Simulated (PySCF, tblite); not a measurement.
# C5H9BCl2Si: geometry, infrared bands and NMR shifts

Aim: predict the infrared bands and NMR shifts of C5H9BCl2Si (`C=C[C@@]1(B(Cl)Cl)[SiH2][C@@H]1C`).

The runs use tblite 0.8.0 and PySCF 2.14.0, with density-fitted response routines of our own; the level of theory stands in each step. All values are computed, except where a source is named. Atoms are numbered from 0 throughout.

### Step 1. Starting geometry

18 atoms, charge 0, multiplicity 1; geometry from: force field or distance geometry start.

Bonds of the start (Å): C0–C1 1.36, C1–C2 1.48, C2–B3 1.61, B3–Cl4 1.84, B3–Cl5 1.83, C2–Si6 1.85, Si6–C7 1.88, C7–C8 1.52, C7–C2 1.50, C0–H9 1.09, C0–H10 1.07, C1–H11 1.08, Si6–H12 1.46, Si6–H13 1.47, C7–H14 1.09, C8–H15 1.12, C8–H16 1.10, C8–H17 1.11.

### Step 2. Relaxing the molecule with GFN2-xTB

What the job is given:

```
{"job": {"kind": "relax", "xc": "GFN2-xTB", "basis": "xTB"}, "charge": 0, "multiplicity": 1}
C      2.314500     0.508100     0.988600
C      1.647300     0.807200    -0.160700
C      0.309700     0.231600    -0.405600
B     -0.538600     1.016500    -1.521700
Cl    -0.560700     2.854100    -1.373400
Cl    -1.358700     0.206800    -2.939300
Si     0.246900    -1.612600    -0.356400
C     -0.542500    -0.283900     0.711900
C     -2.056900    -0.284300     0.571500
H      1.847000    -0.141300     1.732700
H      3.284600     0.938900     1.143600
H      2.161400     1.458600    -0.847400
H      1.377500    -2.355800     0.202600
H     -0.640200    -2.356400    -1.255900
H     -0.191800    -0.172700     1.736700
H     -2.390200     0.741400     0.863300
H     -2.413800    -0.580500    -0.429800
H     -2.504200    -0.969400     1.327700
```

On the command line:

```console
OMP_NUM_THREADS=1 python probes_run.py task.json out
```

One launch serves the whole session: the jobs run in the order shown.

The log of the run:

```text
step      E/eV     max force
  0    -743.32909    3.636
  1    -743.68177    2.058
  2    -743.85245    0.884
  3    -743.92816    0.854
  4    -743.96427    0.517
  5    -743.99271    0.490
  6    -744.00852    0.257
  7    -744.02090    0.193
  8    -744.02854    0.273
  9    -744.03602    0.279
 10    -744.04229    0.177
 11    -744.04794    0.172
 12    -744.05330    0.174
 13    -744.05909    0.249
 14    -744.06556    0.231
 15    -744.07231    0.203
 16    -744.07847    0.216
 17    -744.08364    0.190
 18    -744.08823    0.212
 19    -744.09268    0.178
 20    -744.09704    0.155
 21    -744.10160    0.174
 22    -744.10717    0.238
 23    -744.11413    0.254
 24    -744.12169    0.245
 25    -744.12867    0.208
 26    -744.13504    0.195
 27    -744.14156    0.267
 28    -744.14772    0.235
 29    -744.15247    0.148
 30    -744.15674    0.158
 31    -744.16255    0.265
 32    -744.17158    0.362
 33    -744.18359    0.383
 34    -744.19446    0.350
 35    -744.19267    0.491
 36    -744.20863    0.208
 37    -744.21334    0.180
 38    -744.22506    0.162
 39    -744.22862    0.160
 40    -744.23331    0.148
 41    -744.23846    0.180
 42    -744.24485    0.152
 43    -744.24886    0.159
 44    -744.25145    0.124
 45    -744.25392    0.113
 46    -744.25701    0.129
 47    -744.25987    0.120
 48    -744.26181    0.113
 49    -744.26289    0.101
 50    -744.26399    0.087
 51    -744.26516    0.078
 52    -744.26640    0.059
 53    -744.26707    0.072
 54    -744.26782    0.070
 55    -744.26862    0.067
 56    -744.26958    0.083
 57    -744.27050    0.074
 58    -744.27137    0.068
 59    -744.27217    0.061
 60    -744.27281    0.057
 61    -744.27324    0.043
 62    -744.27359    0.042
 63    -744.27394    0.040
 64    -744.27436    0.055
 65    -744.27484    0.050
 66    -744.27530    0.042
 67    -744.27573    0.055
 68    -744.27620    0.062
 69    -744.27672    0.060
 70    -744.27719    0.045
 71    -744.27748    0.030
 72    -744.27765    0.030
 73    -744.27777    0.031
 74    -744.27791    0.026
 75    -744.27806    0.025
 76    -744.27818    0.022
 77    -744.27825    0.017
 78    -744.27831    0.016
 79    -744.27838    0.014
 80    -744.27844    0.017
 81    -744.27849    0.014
 82    -744.27851    0.011
 83    -744.27852    0.009
```

Along the way: (not every step is listed)

| step | energy from step 0 (eV) | largest force (eV/Å) |
| --- | --- | --- |
| 0 | 0.0000 | 3.6360 |
| 1 | -0.3527 | 2.0581 |
| 2 | -0.5234 | 0.8843 |
| 3 | -0.5991 | 0.8540 |
| 4 | -0.6352 | 0.5172 |
| 5 | -0.6636 | 0.4899 |
| 6 | -0.6794 | 0.2571 |
| 7 | -0.6918 | 0.1934 |
| 8 | -0.6995 | 0.2732 |
| 15 | -0.7432 | 0.2027 |
| 22 | -0.7781 | 0.2385 |
| 29 | -0.8234 | 0.1479 |
| 36 | -0.8795 | 0.2082 |
| 43 | -0.9198 | 0.1588 |
| 50 | -0.9349 | 0.0874 |
| 57 | -0.9414 | 0.0736 |
| 64 | -0.9453 | 0.0546 |
| 71 | -0.9484 | 0.0295 |
| 78 | -0.9492 | 0.0164 |
| 79 | -0.9493 | 0.0144 |
| 80 | -0.9494 | 0.0166 |
| 81 | -0.9494 | 0.0137 |
| 82 | -0.9494 | 0.0112 |
| 83 | -0.9494 | 0.0090 |

Close pairs (by a distance rule), those that changed most:

| bond | before (Å) | after (Å) | change (Å) |
| --- | --- | --- | --- |
| C2–Si6 | 1.846 | 1.997 | +0.151 |
| B3–Cl4 | 1.844 | 1.745 | -0.098 |
| C2–B3 | 1.607 | 1.524 | -0.083 |
| B3–Cl5 | 1.827 | 1.748 | -0.079 |
| C2–C7 | 1.497 | 1.549 | +0.052 |
| C0–C1 | 1.362 | 1.327 | -0.035 |
| C8–H15 | 1.117 | 1.090 | -0.028 |
| C8–H17 | 1.114 | 1.088 | -0.026 |

The final coordinates are the input of the step that follows.

### Step 3. Harmonic vibrations with GFN2-xTB

What the job is given:

```
{"job": {"kind": "ir", "xc": "GFN2-xTB", "basis": "xTB"}, "charge": 0, "multiplicity": 1}
C      2.193245     0.565131     1.149956
C      1.484084     0.923979     0.086790
C      0.218141     0.344005    -0.397505
B     -0.400463     0.965035    -1.644201
Cl     0.419481     2.206618    -2.556333
Cl    -1.883844     0.394291    -2.371940
Si     0.236483    -1.647004    -0.553628
C     -0.584968    -0.474845     0.643910
C     -2.083796    -0.298049     0.760210
H      1.918286    -0.237365     1.813908
H      3.103441     1.081781     1.400126
H      1.865107     1.732205    -0.523249
H      1.545767    -2.181469    -0.225107
H     -0.528330    -2.246151    -1.628590
H     -0.127691    -0.373929     1.623746
H     -2.316587     0.740212     0.994491
H     -2.605604    -0.565533    -0.151812
H     -2.461510    -0.922596     1.567573
```

The log of the run:

```text
mode    cm-1     km/mol
  1      39.6      0.34
  2      85.9      0.85
  3      95.8      1.40
  4     135.7      1.23
  5     172.4      1.13
  6     189.1      2.66
  7     213.7      1.22
  8     233.5      2.20
  9     249.9      0.29
 10     294.4      0.10
 11     359.2      3.58
 12     382.0     14.28
 13     410.0      9.24
 14     454.8     61.57
 15     469.8     46.66
 16     506.9     66.83
 17     529.6     49.51
 18     567.2     24.32
 19     688.2     18.18
 20     714.8     93.10
 21     719.1     51.27
 22     738.8     56.52
 23     818.4     60.14
 24     866.4     13.44
 25     958.5      1.62
 26     976.5     46.75
 27    1005.6      9.41
 28    1044.6     19.46
 29    1089.8     45.27
 30    1128.4     32.27
 31    1185.6     70.45
 32    1235.8    214.88
 33    1318.8      5.72
 34    1335.3      6.57
 35    1412.2      7.19
 36    1426.9      7.50
 37    1490.4      5.76
 38    1495.4     12.89
 39    1673.7     38.14
 40    2365.2    193.60
 41    2392.1    245.87
 42    3008.7      4.89
 43    3010.7     20.20
 44    3027.1     32.36
 45    3063.1     19.49
 46    3076.7     15.69
 47    3100.6     33.98
 48    3127.0     41.22
```

The strongest bands and the atoms that carry them (share of the mass-weighted mode):

| cm⁻¹ | km/mol | atoms |
| --- | --- | --- |
| 455 | 61.6 | H12 26 %, C7 17 %, H13 13 %, Si6 12 % |
| 507 | 66.8 | H12 38 %, H13 32 %, Si6 12 % |
| 715 | 93.1 | H13 47 %, H12 43 % |
| 818 | 60.1 | B3 31 %, C7 16 % |
| 1186 | 70.5 | C2 33 %, H14 18 %, C7 13 % |
| 1236 | 214.9 | C2 44 %, B3 20 %, H14 13 % |
| 2365 | 193.6 | H12 94 % |
| 2392 | 245.9 | H13 94 % |

### Step 4. Shielding tensors: PBE0/pcSseg-1

Same as in step 3 but for these lines:

```diff
@@ -1,2 +1,2 @@
-{"job": {"kind": "ir", "xc": "GFN2-xTB", "basis": "xTB"}, "charge": 0, "multiplicity": 1}
+{"job": {"kind": "nmr", "xc": "PBE0", "basis": "pcSseg-1"}, "charge": 0, "multiplicity": 1}
 C      2.193245     0.565131     1.149956
```

Method: GIAO PBE0/pcSseg-1 NMR shielding, non-relativistic, gas phase.

The log of the run:

```text
coarse grid: 16968 points
cycle   1  E = -1429.8312426822  dE =  1.171e+00  |g| = 4.732e-01  |ddm| = 4.004e+00
cycle   2  E = -1429.7978885178  dE =  3.335e-02  |g| = 5.936e-01  |ddm| = 1.176e+00
cycle   3  E = -1429.8956642413  dE = -9.778e-02  |g| = 7.956e-02  |ddm| = 7.406e-01
cycle   4  E = -1429.8970415187  dE = -1.377e-03  |g| = 3.706e-02  |ddm| = 1.313e-01
cycle   5  E = -1429.8973439324  dE = -3.024e-04  |g| = 1.228e-02  |ddm| = 4.583e-02
cycle   6  E = -1429.8973825846  dE = -3.865e-05  |g| = 3.910e-03  |ddm| = 1.796e-02
cycle   7  E = -1429.8973861526  dE = -3.568e-06  |g| = 1.283e-03  |ddm| = 4.570e-03
final grid: 151016 points
cycle   8  E = -1429.9467539506  dE = -4.963e-05  |g| = 8.442e-03  |ddm| = 4.069e-02
cycle   9  E = -1429.9467369140  dE =  1.704e-05  |g| = 1.117e-02  |ddm| = 2.019e-02
cycle  10  E = -1429.9467708565  dE = -3.394e-05  |g| = 2.196e-03  |ddm| = 1.381e-02
cycle  11  E = -1429.9467719870  dE = -1.131e-06  |g| = 5.031e-04  |ddm| = 2.477e-03
cycle  12  E = -1429.9467720484  dE = -6.136e-08  |g| = 1.334e-04  |ddm| = 5.663e-04
cycle  13  E = -1429.9467720526  dE = -4.273e-09  |g| = 3.876e-05  |ddm| = 1.670e-04
cycle  14  E = -1429.9467720530  dE = -3.456e-10  |g| = 1.002e-05  |ddm| = 4.513e-05
converged SCF energy = -1429.9467720530

GIAO shielding tensors (ppm)
atom      isotropic    diamagn.    paramagn.     s11        s22        s33       span
  0 C       75.522     257.170    -181.648    -30.205     83.284    173.487    203.692
  1 C       35.854     249.442    -213.588    -80.373     34.805    153.130    233.503
  2 C      142.310     262.630    -120.320     87.673    159.832    179.425     91.751
  3 B       47.770     189.088    -141.318      0.926     60.237     82.147     81.221
  4 Cl     717.287    1147.892    -430.604    476.637    774.615    900.611    423.974
  5 Cl     721.617    1148.568    -426.951    529.632    762.089    873.129    343.497
  6 Si     409.668     881.861    -472.193    280.553    390.969    557.482    276.929
  7 C      155.079     251.799     -96.721    138.110    160.533    166.593     28.483
  8 C      169.260     243.574     -74.314    154.912    169.704    183.165     28.252
  9 H       27.014      33.963      -6.949     23.132     24.724     33.185     10.053
 10 H       26.673      28.831      -2.157     24.539     24.595     30.886      6.348
 11 H       24.005      31.841      -7.836     19.672     22.090     30.254     10.582
 12 H       28.714      30.938      -2.224     23.325     26.953     35.864     12.539
 13 H       27.926      30.658      -2.732     21.992     27.902     33.882     11.890
 14 H       29.093      34.020      -4.927     22.665     28.629     35.985     13.320
 15 H       30.232      29.108       1.124     25.856     27.699     37.143     11.288
 16 H       29.116      29.919      -0.803     22.522     30.686     34.140     11.618
 17 H       30.005      27.969       2.036     24.815     27.260     37.939     13.124
```

Run time: 84 s. Hardware: 1 thread of Arm Neoverse N1, shared host; peak memory 1.1 GiB.

Shifts follow as δ = σ(reference) − σ, with reference shieldings (ppm) from runs at the same level and on the same kind of geometry: ¹H TMS 31.72, ¹³C TMS 186.9, ²⁹Si TMS 349.2, ¹¹B BF3·OEt2 100.1, ³⁵Cl HCl 950. The references are single molecules in the gas phase. Atoms listed in one row are averaged.

| atoms | environment | σ (ppm) | δ (ppm) | δ scaled to CDCl3 |
| --- | --- | --- | --- | --- |
| C1 | alkene CH | 35.9 | 151.1 | 145.5 |
| C0 | terminal =CH2 carbon | 75.5 | 111.4 | 106.8 |
| C2 | three-membered-ring carbon | 142.3 | 44.6 | 41.6 |
| C7 | three-membered-ring carbon | 155.1 | 31.8 | 29.2 |
| C8 | methyl carbon | 169.3 | 17.7 | 15.3 |
| H11 | hydrogen on an alkene CH | 24.01 | 7.71 | 7.38 |
| H10 | hydrogen on a terminal =CH2 carbon | 26.67 | 5.04 | 4.86 |
| H9 | hydrogen on a terminal =CH2 carbon | 27.01 | 4.70 | 4.54 |
| H13 | hydrogen on a silicon bonded to 2 C, in a 3-membered ring | 27.93 | 3.79 | – |
| H12 | hydrogen on a silicon bonded to 2 C, in a 3-membered ring | 28.71 | 3.00 | – |
| H14 | hydrogen on a three-membered-ring carbon | 29.09 | 2.62 | 2.58 |
| H15, H16, H17 | hydrogen on a methyl carbon | 29.78 | 1.93 | 1.93 |
| B3 | boron bonded to C, 2 Cl | 47.8 | 52.3 | – |
| Cl4, Cl5 | chlorine bonded to B | 719 | 230 | – |
| Si6 | silicon bonded to 2 C, 2 H, in a 3-membered ring | 409.7 | -60.5 | – |

The scaled column applies a straight-line fit of computed shieldings to shifts measured in CDCl3, with any fitted terms for Cl, Br or S neighbours (root-mean-square error 0.16 ppm for H, 1.9 ppm for C).

The run also stored atomic charges by several schemes (e):

| atoms | Mulliken | IAO | Hirshfeld | ESP fit |
| --- | --- | --- | --- | --- |
| C0 | -0.17 | -0.35 | -0.12 | -0.39 |
| C1 | -0.08 | -0.12 | -0.05 | -0.40 |
| C2 | -0.69 | -0.30 | -0.13 | 0.31 |
| B3 | 0.57 | 0.09 | 0.13 | 0.04 |
| Cl4, Cl5 | -0.21 | -0.07 | -0.06 | -0.13 |
| Si6 | 0.55 | 0.68 | 0.34 | 0.13 |
| C7 | -0.41 | -0.32 | -0.10 | -0.09 |
| C8 | -0.18 | -0.41 | -0.12 | -0.44 |

Mayer bond orders: C0–C1 1.97, C1–C2 1.08, C2–B3 1.06, B3–Cl4 1.11, B3–Cl5 1.07, C2–Si6 0.69, Si6–C7 0.93, C7–C8 1.06, C7–C2 0.83.

Ring of atoms C2, Si6, C7: NICS(0) -30.8, NICS(1) -7.4, NICS(1)zz -20.1 ppm (means of both faces).

In rings of three or four atoms NICS is ruled by the nearby σ bonds, so it says little on aromaticity.

### Step 5. Outcome

| quantity | value |
| --- | --- |
| strongest single infrared mode (GFN2-xTB) | 2392 cm⁻¹, 246 km/mol |
| zero-point energy (GFN2-xTB) | 78.5 kcal/mol |
| ¹³C shifts against TMS (PBE0/pcSseg-1) | 151.1, 111.4, 44.6, 31.8, 17.7 ppm |
| ¹H shifts against TMS (PBE0/pcSseg-1, means over atoms taken as alike) | 7.71, 5.04, 4.70, 3.79, 3.00, 2.62, 1.93 ppm |
| ¹¹B shifts against BF3·OEt2 (PBE0/pcSseg-1) | 52.3 ppm |
| ³⁵Cl shifts against HCl (PBE0/pcSseg-1, means over atoms taken as alike) | 230 ppm |
| ²⁹Si shifts against TMS (PBE0/pcSseg-1) | -60.5 ppm |

**Reading.** Over 83 steps the energy fell by 0.949 eV; of the close pairs, C2–Si6 changed most, 1.846 to 1.997 Å. All 48 modes are real, so the xTB geometry is a minimum. The strongest single mode, at 2392 cm⁻¹, moves mainly H13. Unscaled tight-binding wavenumbers are off by several per cent, some by more. Its intensities can rank the bands wrongly. The most deshielded carbon is C1 (alkene CH), at 151.1 ppm: as expected for a trigonal carbon in a double bond. The most deshielded hydrogen is H11 (hydrogen on an alkene CH), at 7.71 ppm: attached to an sp2 carbon and in the plane of the double bond. At PBE0/pcSseg-1: The widest tensor belongs to Cl4, Cl5: span 384 ppm, with a paramagnetic part of -429 ppm.
